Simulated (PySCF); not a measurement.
# sec-butyl formate (C5H10O2): runs on many settings, part 2 of 2

PySCF 2.14.0. Atoms count from 0. Earlier steps stand in the parts before.

**4. Spin-spin couplings: BLYP/ANO-RCC-VDZP**

What the job is given:

```
{"job": {"kind": "j", "xc": "BLYP", "basis": "ANO-RCC-VDZP"}, "charge": 0, "multiplicity": 1}
C      1.656631     1.383717     0.158879
C      1.281028    -0.092164     0.209261
C     -0.207157    -0.316322    -0.048636
C     -0.566470    -1.795943    -0.127913
O     -0.929262     0.289210     1.044545
C     -2.129265     0.764554     0.794917
O     -2.711435     0.761109    -0.250223
H      1.449078     1.798413    -0.825189
H      2.714909     1.511505     0.371617
H      1.086246     1.942541     0.896522
H      1.524408    -0.500605     1.191181
H      1.846125    -0.645203    -0.542153
H     -0.517958     0.188200    -0.972402
H     -1.634045    -1.910775    -0.299613
H     -0.028272    -2.263484    -0.947306
H     -0.302581    -2.294622     0.801765
H     -2.538980     1.191898     1.728118
```

Method: BLYP/ANO-RCC-VDZP indirect spin-spin coupling, non-relativistic, gas phase.

Standard output:

```text
coarse grid: 13808 points
cycle   1  E = -346.7342822168  dE =  7.946e-01  |g| = 1.077e+00  |ddm| = 5.598e+00
cycle   2  E = -345.6528554168  dE =  1.081e+00  |g| = 2.474e+00  |ddm| = 3.636e+00
cycle   3  E = -346.9051249518  dE = -1.252e+00  |g| = 6.094e-01  |ddm| = 3.052e+00
cycle   4  E = -346.9782272562  dE = -7.310e-02  |g| = 1.993e-01  |ddm| = 7.472e-01
cycle   5  E = -346.9841602951  dE = -5.933e-03  |g| = 8.921e-02  |ddm| = 2.054e-01
cycle   6  E = -346.9858256541  dE = -1.665e-03  |g| = 1.513e-02  |ddm| = 8.386e-02
cycle   7  E = -346.9858776190  dE = -5.196e-05  |g| = 3.572e-03  |ddm| = 1.738e-02
cycle   8  E = -346.9858804136  dE = -2.795e-06  |g| = 1.305e-03  |ddm| = 5.122e-03
final grid: 132176 points
cycle   9  E = -346.9835806375  dE = -5.691e-05  |g| = 1.079e-02  |ddm| = 6.743e-02
cycle  10  E = -346.9835246666  dE =  5.597e-05  |g| = 1.924e-02  |ddm| = 2.633e-02
cycle  11  E = -346.9836045692  dE = -7.990e-05  |g| = 4.205e-03  |ddm| = 1.870e-02
cycle  12  E = -346.9836080069  dE = -3.438e-06  |g| = 9.759e-04  |ddm| = 4.160e-03
cycle  13  E = -346.9836081714  dE = -1.645e-07  |g| = 3.031e-04  |ddm| = 1.047e-03
cycle  14  E = -346.9836081905  dE = -1.905e-08  |g| = 5.917e-05  |ddm| = 3.374e-04
cycle  15  E = -346.9836081912  dE = -7.615e-10  |g| = 1.978e-05  |ddm| = 7.895e-05
converged SCF energy = -346.9836081912

Indirect spin-spin couplings (Hz)
  i      j    bonds     total        FC       PSO       DSO        SD
  0 C    1 C    1     71.838    72.007    -0.361     0.192         -
  0 C    2 C    2     -1.566    -1.438    -0.166     0.038         -
  0 C    3 C    3      4.113     4.164     0.014    -0.064         -
  0 C    4 O    3     -1.095    -1.126     0.053    -0.022         -
  0 C    7 H    1    106.193   104.366     1.146     0.681         -
  0 C    8 H    1    101.590    99.732     1.223     0.636         -
  0 C    9 H    1    108.017   106.253     1.055     0.709         -
  0 C   10 H    2     -1.716    -1.716     0.157    -0.157         -
  0 C   11 H    2     -2.485    -2.453     0.146    -0.179         -
  0 C   12 H    3      4.864     4.774    -0.035     0.125         -
  0 C   13 H    4      1.591     1.668     0.232    -0.308         -
  0 C   14 H    4      0.156     0.213     0.148    -0.205         -
  0 C   15 H    4     -0.201    -0.147     0.185    -0.239         -
  1 C    2 C    1     76.501    77.256    -1.030     0.275         -
  1 C    3 C    2      0.348     0.559    -0.231     0.020         -
  1 C    4 O    2     -8.345    -8.429     0.118    -0.034         -
  1 C    5 C    3      3.227     3.228     0.070    -0.071         -
  1 C    7 H    2     -3.629    -3.647     0.149    -0.131         -
  1 C    8 H    2     -1.236    -1.242     0.159    -0.154         -
  1 C    9 H    2     -4.528    -4.581     0.156    -0.103         -
  1 C   10 H    1    107.550   105.737     0.847     0.967         -
  1 C   11 H    1    106.093   104.211     0.948     0.934         -
  1 C   12 H    2      0.424     0.482    -0.055    -0.002         -
  1 C   13 H    3     10.852    10.993     0.258    -0.399         -
  1 C   14 H    3      1.738     1.713    -0.036     0.062         -
  1 C   15 H    3      4.128     4.109    -0.058     0.077         -
  2 C    3 C    1     73.886    74.518    -0.882     0.250         -
  2 C    4 O    1     12.261    12.612    -0.180    -0.172         -
  2 C    5 C    2     -4.344    -4.085    -0.254    -0.005         -
  2 C    6 O    3     -0.737    -1.123     0.397    -0.010         -
  2 C    7 H    3      3.494     3.490    -0.134     0.138         -
  2 C    8 H    3     12.267    12.383     0.233    -0.349         -
  2 C    9 H    3      2.754     2.757    -0.114     0.110         -
  2 C   10 H    2     -6.202    -6.173    -0.099     0.070         -
  2 C   11 H    2      2.576     2.505    -0.006     0.077         -
  2 C   12 H    1    135.451   134.263    -0.134     1.322         -
  2 C   13 H    2     -4.828    -4.769    -0.083     0.024         -
  2 C   14 H    2      2.052     1.963     0.071     0.018         -
  2 C   15 H    2     -6.225    -6.188    -0.048     0.011         -
  2 C   16 H    3      6.775     7.029     0.303    -0.557         -
  3 C    4 O    2     -3.059    -3.250     0.209    -0.018         -
  3 C    5 C    3      0.561     0.564     0.015    -0.018         -
  3 C    7 H    4     -0.217    -0.171     0.163    -0.209         -
  3 C    8 H    4      0.508     0.564     0.228    -0.284         -
  3 C    9 H    4     -0.324    -0.250     0.193    -0.268         -
  3 C   10 H    3      2.720     2.721    -0.036     0.035         -
  3 C   11 H    3      2.546     2.503    -0.047     0.091         -
  3 C   12 H    2      0.180     0.253    -0.025    -0.048         -
  3 C   13 H    1    106.310   104.549     1.008     0.753         -
  3 C   14 H    1    103.931   102.098     1.113     0.720         -
  3 C   15 H    1    108.691   106.913     1.024     0.754         -
  3 C   16 H    4     -0.348    -0.272     0.254    -0.330         -
  4 O    5 C    1      3.349    -4.071     7.589    -0.169         -
  4 O    9 H    4     -0.262    -0.156     0.143    -0.249         -
  4 O   10 H    3     -2.879    -2.717    -0.026    -0.136         -
  4 O   11 H    3    -10.353   -10.468    -0.096     0.210         -
  4 O   12 H    2     -1.806    -1.229    -0.573    -0.003         -
  4 O   13 H    3     -1.164    -1.091    -0.032    -0.040         -
  4 O   14 H    3     -7.640    -7.798    -0.069     0.226         -
  4 O   15 H    3     -1.835    -1.712    -0.047    -0.076         -
  4 O   16 H    2    -47.254   -48.029     0.701     0.074         -
  5 C    6 O    1    -34.657   -47.378    12.820    -0.099         -
  5 C    9 H    5      0.173     0.120    -0.061     0.114         -
  5 C   10 H    4     -0.370    -0.291     0.222    -0.300         -
  5 C   11 H    4      0.934     1.051     0.257    -0.374         -
  5 C   12 H    3      3.493     3.817    -0.483     0.159         -
  5 C   14 H    4     -0.314    -0.181     0.211    -0.345         -
  5 C   15 H    4     -0.204    -0.163     0.140    -0.180         -
  5 C   16 H    1    194.201   193.296    -0.414     1.319         -
  6 O   10 H    5     -0.254    -0.382    -0.053     0.181         -
  6 O   12 H    4     -0.529    -0.676     0.376    -0.228         -
  6 O   13 H    5     -0.346    -0.243     0.044    -0.148         -
  6 O   16 H    2    -14.057   -15.824     1.370     0.397         -
  7 H    8 H    2    -16.631   -16.257     2.268    -2.642         -
  7 H    9 H    2    -16.142   -15.826     2.096    -2.411         -
  7 H   10 H    3     13.515    14.271     2.001    -2.757         -
  7 H   11 H    3      3.783     3.799     0.356    -0.371         -
  7 H   12 H    4      0.251    -0.251    -1.252     1.754         -
  7 H   13 H    5     -0.320    -0.118     0.707    -0.909         -
  7 H   16 H    6     -0.204    -0.009     0.565    -0.760         -
  8 H    9 H    2    -16.791   -16.435     2.205    -2.561         -
  8 H   10 H    3      3.249     3.260     0.332    -0.343         -
  8 H   11 H    3      3.281     3.343     0.421    -0.483         -
  8 H   12 H    4     -0.523    -0.204     1.043    -1.363         -
  8 H   15 H    5     -0.252    -0.074     0.690    -0.868         -
  8 H   16 H    6     -0.271    -0.053     0.703    -0.921         -
  9 H   10 H    3      3.456     3.458     0.298    -0.300         -
  9 H   11 H    3     14.247    15.007     1.990    -2.751         -
  9 H   12 H    4     -0.159    -0.166     0.069    -0.063         -
  9 H   13 H    5     -0.358    -0.102     0.856    -1.112         -
  9 H   14 H    5     -0.225     0.048     0.911    -1.183         -
  9 H   15 H    5     -0.156     0.021     0.622    -0.799         -
 10 H   11 H    2    -17.155   -16.920     1.779    -2.014         -
 10 H   12 H    3     10.664    11.424     1.822    -2.582         -
 10 H   13 H    4     -0.700    -0.334     1.096    -1.461         -
 10 H   14 H    4     -0.192    -0.075     0.460    -0.577         -
 10 H   15 H    4      0.178    -0.238    -1.027     1.443         -
 10 H   16 H    5      0.321     0.516     0.674    -0.870         -
 11 H   12 H    3      1.314     1.279     0.253    -0.219         -
 11 H   13 H    4      0.223     0.573     1.077    -1.427         -
 11 H   14 H    4      0.897     0.466    -1.107     1.538         -
 11 H   15 H    4     -0.172    -0.152     0.209    -0.229         -
 11 H   16 H    5      0.857     1.234     1.143    -1.519         -
 12 H   13 H    3      3.987     3.898    -0.018     0.107         -
 12 H   14 H    3      1.883     1.807     0.171    -0.095         -
 12 H   15 H    3     11.430    12.182     1.858    -2.610         -
 12 H   16 H    4     -1.937    -1.265     1.341    -2.013         -
 13 H   14 H    2    -17.327   -17.000     2.109    -2.435         -
 13 H   15 H    2    -15.752   -15.455     2.051    -2.347         -
 14 H   15 H    2    -16.788   -16.455     2.148    -2.481         -
 14 H   16 H    5      0.902     1.323     1.209    -1.630         -
```

It took 69 s on 1 thread of Intel Xeon Platinum 8488C, shared host; peak memory 0.55 GiB.

The basis is not made for couplings: without tight functions at the nuclei these values are rough.

This run: J(C5,H16) 194.2 Hz, J(C2,H12) 135.5 Hz, J(C1,H10) 107.5 Hz (means over like pairs).

**5. TDDFT and polarisability: wB97X-D/def2-SVPD in benzene**

The job, as its differences from that of step 4:

```diff
@@ -1,2 +1,2 @@
-{"job": {"kind": "j", "xc": "BLYP", "basis": "ANO-RCC-VDZP"}, "charge": 0, "multiplicity": 1}
+{"job": {"kind": "uv", "xc": "wB97X-D", "basis": "def2-SVPD", "solvent": "benzene", "nstates": 12, "ntriplets": 2, "tda": true}, "charge": 0, "multiplicity": 1}
 C      1.656631     1.383717     0.158879
```

Level: TDA wB97X-D/def2-SVPD, vertical, IEF-PCM benzene (non-equilibrium linear response), core orbitals frozen in the response.

Standard output:

```text
coarse grid: 13808 points
cycle   1  E = -346.4507172862  dE =  1.063e+00  |g| = 8.830e-01  |ddm| = 5.595e+00
cycle   2  E = -346.3706087074  dE =  8.011e-02  |g| = 1.156e+00  |ddm| = 2.059e+00
cycle   3  E = -346.6048908937  dE = -2.343e-01  |g| = 1.223e-01  |ddm| = 1.204e+00
cycle   4  E = -346.6071306728  dE = -2.240e-03  |g| = 6.048e-02  |ddm| = 1.739e-01
cycle   5  E = -346.6077811203  dE = -6.504e-04  |g| = 1.108e-02  |ddm| = 6.841e-02
cycle   6  E = -346.6078077991  dE = -2.668e-05  |g| = 3.015e-03  |ddm| = 2.408e-02
cycle   7  E = -346.6078104655  dE = -2.666e-06  |g| = 6.204e-04  |ddm| = 8.124e-03
final grid: 132176 points
cycle   8  E = -346.6708236371  dE = -1.289e-04  |g| = 4.480e-03  |ddm| = 1.846e-01
cycle   9  E = -346.6708266393  dE = -3.002e-06  |g| = 3.818e-03  |ddm| = 2.264e-02
cycle  10  E = -346.6708294243  dE = -2.785e-06  |g| = 1.134e-03  |ddm| = 4.990e-03
cycle  11  E = -346.6708296282  dE = -2.040e-07  |g| = 5.115e-04  |ddm| = 2.258e-03
cycle  12  E = -346.6708296895  dE = -6.128e-08  |g| = 6.822e-05  |ddm| = 7.827e-04
cycle  13  E = -346.6708296909  dE = -1.388e-09  |g| = 3.124e-05  |ddm| = 1.868e-04
cycle  14  E = -346.6708296912  dE = -2.764e-10  |g| = 1.037e-05  |ddm| = 6.881e-05
converged SCF energy = -346.6708296912

Static polarisability (au): isotropic 76.488, principal 69.421 75.613 84.429

Singlet excitations
state   eV       nm        f      main configurations
  1   6.0874    203.7   0.00226   H->L 0.94
  2   8.3130    149.1   0.14749   H-1->L 0.68, H->L+1 0.13
  3   8.5108    145.7   0.00307   H-2->L 0.53, H-5->L 0.26, H-6->L 0.09
  4   8.5657    144.7   0.11661   H->L+1 0.39, H->L+3 0.32, H-1->L 0.15
  5   9.1315    135.8   0.00295   H-1->L+1 0.83
  6   9.2465    134.1   0.14602   H->L+4 0.70, H->L+3 0.10
  7   9.4717    130.9   0.00065   H-2->L 0.34, H-5->L 0.21, H-6->L 0.20
  8   9.5889    129.3   0.00103   H->L+2 0.27, H-2->L+1 0.26, H->L+8 0.08
  9   9.6089    129.0   0.00304   H-2->L+1 0.35, H->L+2 0.31, H->L+8 0.09
 10   9.6681    128.2   0.00061   H-1->L+3 0.20, H-3->L+1 0.14, H->L+3 0.14
 11   9.7802    126.8   0.03487   H-1->L+4 0.50, H-1->L+3 0.12
 12   9.8449    125.9   0.00340   H-4->L 0.35, H-1->L+2 0.28

Triplet excitations (Tamm-Dancoff, eV): 5.5676 6.2459
```

Wall time 37 s (1 thread of Intel Xeon Platinum 8488C, shared host); peak memory 1 GiB.

Frontier orbitals and where they lie:

```csv
orbital,eV,atoms
HOMO−3,-11.80,"C0 27 %, C1 21 %, H9 13 %"
HOMO−2,-11.31,"C2 22 %, C1 18 %, O4 12 %"
HOMO−1,-10.73,"O4 31 %, O6 21 %, C3 12 %"
HOMO,-10.27,"O6 64 %, C5 13 %, O4 8 %"
LUMO,2.00,"C5 40 %, O6 30 %, O4 18 %"
LUMO+1,2.44,"C5 14 %, C0 14 %, C3 10 %"
LUMO+2,2.96,"C3 18 %, C0 14 %, H15 9 %"
```

With each of the 12 states as a Gaussian band of 0.4 eV half-width at 1/e, the curve within the window shown has maxima at 147 nm (ε 9,900), 134 nm (ε 6,700) L/(mol cm). Beyond the last state computed it falls off for lack of states. The curve at chosen wavelengths:

nm, ε (L/mol/cm) and a bar:
```
      122        766 ##
      126       2433 #######
      130       4953 ###############
      134       6671 ####################
      138       5948 ##################
      143       8142 #########################
      147       9902 ##############################
      151       7623 #######################
      155       3695 ###########
      159       1173 ####
      163        255 #
      167         40 
      171          5 
      176          1 
      180          2 
      184          7 
      188         19 
      192         40 
      196         65 
      200         85 
      204         91 
      209         78 
      213         58 
      217         37 
      221         21 
      225         11
```

Further results of this job:

```csv
property,computed
dipole moment (D),2.66
polarisability (Å³),11.33
HOMO–LUMO gap (eV),12.28
−ε(HOMO) (eV),10.27
```

**6. TDDFT and polarisability: PBE0/6-311+G(2d,p) in dimethylsulfoxide**

The job, as its differences from that of step 5:

```diff
@@ -1,2 +1,2 @@
-{"job": {"kind": "uv", "xc": "wB97X-D", "basis": "def2-SVPD", "solvent": "benzene", "nstates": 12, "ntriplets": 2, "tda": true}, "charge": 0, "multiplicity": 1}
+{"job": {"kind": "uv", "xc": "PBE0", "basis": "6-311+G(2d,p)", "solvent": "dimethylsulfoxide", "nstates": 6, "ntriplets": 5, "tda": true, "scf": {"guess": "atom"}}, "charge": 0, "multiplicity": 1}
 C      1.656631     1.383717     0.158879
```

With the program's defaults for keys left out, this is: TDA PBE0/6-311+G(2d,p), vertical, IEF-PCM dimethylsulfoxide (non-equilibrium linear response), core orbitals frozen in the response.

Standard output:

```text
final grid: 132176 points
cycle   1  E = -346.2560153480  dE =  1.993e+00  |g| = 1.445e+00  |ddm| = 4.212e+00
cycle   2  E = -346.0089930361  dE =  2.470e-01  |g| = 1.790e+00  |ddm| = 3.462e+00
cycle   3  E = -346.7090736713  dE = -7.001e-01  |g| = 2.992e-01  |ddm| = 2.816e+00
cycle   4  E = -346.7236905891  dE = -1.462e-02  |g| = 9.873e-02  |ddm| = 2.450e-01
cycle   5  E = -346.7252480732  dE = -1.557e-03  |g| = 4.523e-02  |ddm| = 1.148e-01
cycle   6  E = -346.7256160217  dE = -3.679e-04  |g| = 7.718e-03  |ddm| = 3.462e-02
cycle   7  E = -346.7256260578  dE = -1.004e-05  |g| = 2.235e-03  |ddm| = 1.104e-02
cycle   8  E = -346.7256270094  dE = -9.517e-07  |g| = 5.011e-04  |ddm| = 1.921e-03
cycle   9  E = -346.7256270612  dE = -5.176e-08  |g| = 1.309e-04  |ddm| = 8.509e-04
cycle  10  E = -346.7256270650  dE = -3.819e-09  |g| = 3.196e-05  |ddm| = 1.661e-04
cycle  11  E = -346.7256270652  dE = -2.387e-10  |g| = 6.608e-06  |ddm| = 4.567e-05
converged SCF energy = -346.7256270652

Static polarisability (au): isotropic 88.455, principal 81.057 87.207 97.100

Singlet excitations
state   eV       nm        f      main configurations
  1   6.1080    203.0   0.00242   H->L 0.94
  2   7.7975    159.0   0.04526   H-1->L 0.47, H->L+1 0.36
  3   7.9423    156.1   0.06519   H-2->L 0.29, H-1->L 0.27, H->L+1 0.23
  4   8.0221    154.6   0.06608   H-2->L 0.58, H-1->L 0.13, H->L+1 0.09
  5   8.2988    149.4   0.03585   H-1->L+1 0.53, H->L+3 0.27
  6   8.3021    149.3   0.04819   H-1->L+1 0.31, H->L+2 0.22, H->L+4 0.21

Triplet excitations (Tamm-Dancoff, eV): 5.5214 6.0865 7.7384 7.7585 8.0793
```

It took 38 s on 1 thread of Intel Xeon Platinum 8488C, shared host; peak memory 1.1 GiB.

In short: HOMO -8.38 eV, LUMO 0.05 eV; lowest singlet 6.11 eV.

**7. Side by side: spin-spin couplings**

Couplings (Hz), each a mean over the pairs like the one named, with basis size and wall time:

```csv
run,C5–H16,C2–H12,C1–H10,C1–H11,C3–H13,C0–H7,C1–C2,functions,time
PBE0/3-21G,145.5,116.2,104.2,102.8,100.3,99.0,35.0,83,8.5 s
BLYP/ANO-RCC-VDZP,194.2,135.5,107.5,106.1,106.3,105.3,76.5,148,69 s
```

**8. Run by run: electronic excitations**

Excitations and ground-state properties, with basis size and wall time:

```csv
run,lowest singlet (eV),brightest (eV),f,gap (eV),α (Å³),μ (D),functions,time
wB97X-D/def2-SVPD in benzene,6.09,8.31,0.147,12.28,11.33,2.66,226,37 s
"PBE0/6-311+G(2d,p) in dimethylsulfoxide",6.11,8.02,0.066,8.43,13.11,2.97,249,38 s
```

**9. What came out**

The summary covers parts 1 to 2.

| quantity | value |
| --- | --- |
| largest coupling of the table (PBE0/3-21G) | ¹J(C,H) C5–H16, 145.5 Hz |
| ¹³C shifts against TMS (B97-D/6-31G) | 145.6, 71.7, 32.8, 23.1, 14.4 ppm |
| ¹H shifts against TMS (B97-D/6-31G, means over atoms taken as alike) | 8.64, 5.51, 2.07, 1.73, 1.48, 1.20 ppm |
| ¹⁷O shifts against H2O (B97-D/6-31G) | 379.9, 212.4 ppm |
| lowest singlet (wB97X-D/def2-SVPD) | 6.09 eV (204 nm), f = 0.002 |
| brightest single state of those computed | state 2, 8.31 eV, f = 0.147 |
| lowest triplet | 5.57 eV |
| range of J(C5,H16), mean over like pairs | 145.5 to 194.2 Hz |
| range of the lowest singlet | 6.09 to 6.11 eV |

In words: Single values in the summary come from the first sound run of each kind (PBE0/3-21G; B97-D/6-31G; wB97X-D/def2-SVPD), which need not be the best level. The basis of PBE0/3-21G has no polarisation functions, so its couplings are far from converged. In the run at PBE0/3-21G, the largest coupling of the table is C5–H16, 145.5 Hz, of which the Fermi-contact term gives 144.3 Hz. Couplings across rotatable bonds belong to this one conformer; where others are populated, the observed values are averages. At B97-D/6-31G: Shielding is most anisotropic at O6 (span 647 ppm, paramagnetic term -463 ppm). The first singlet state (HOMO→LUMO 0.94) lies at 6.09 eV and is weak; of the 12 states computed, the strongest absorption comes from state 2 at 8.31 eV. The lowest triplet lies 0.52 eV below the lowest singlet. The coupling C5–H16, as a mean over pairs of its kind, runs from 145.5 Hz (PBE0/3-21G) to 194.2 Hz (BLYP/ANO-RCC-VDZP). The lowest singlet runs from 6.09 eV (wB97X-D/def2-SVPD in benzene) to 6.11 eV (PBE0/6-311+G(2d,p) in dimethylsulfoxide), while the orbital gap spans 8.43 to 12.28 eV. The lowest state need not be the same one in every run. The runs solved for a few states only, so the brightest column depends on that window. Couplings from bases without tight functions are rough.
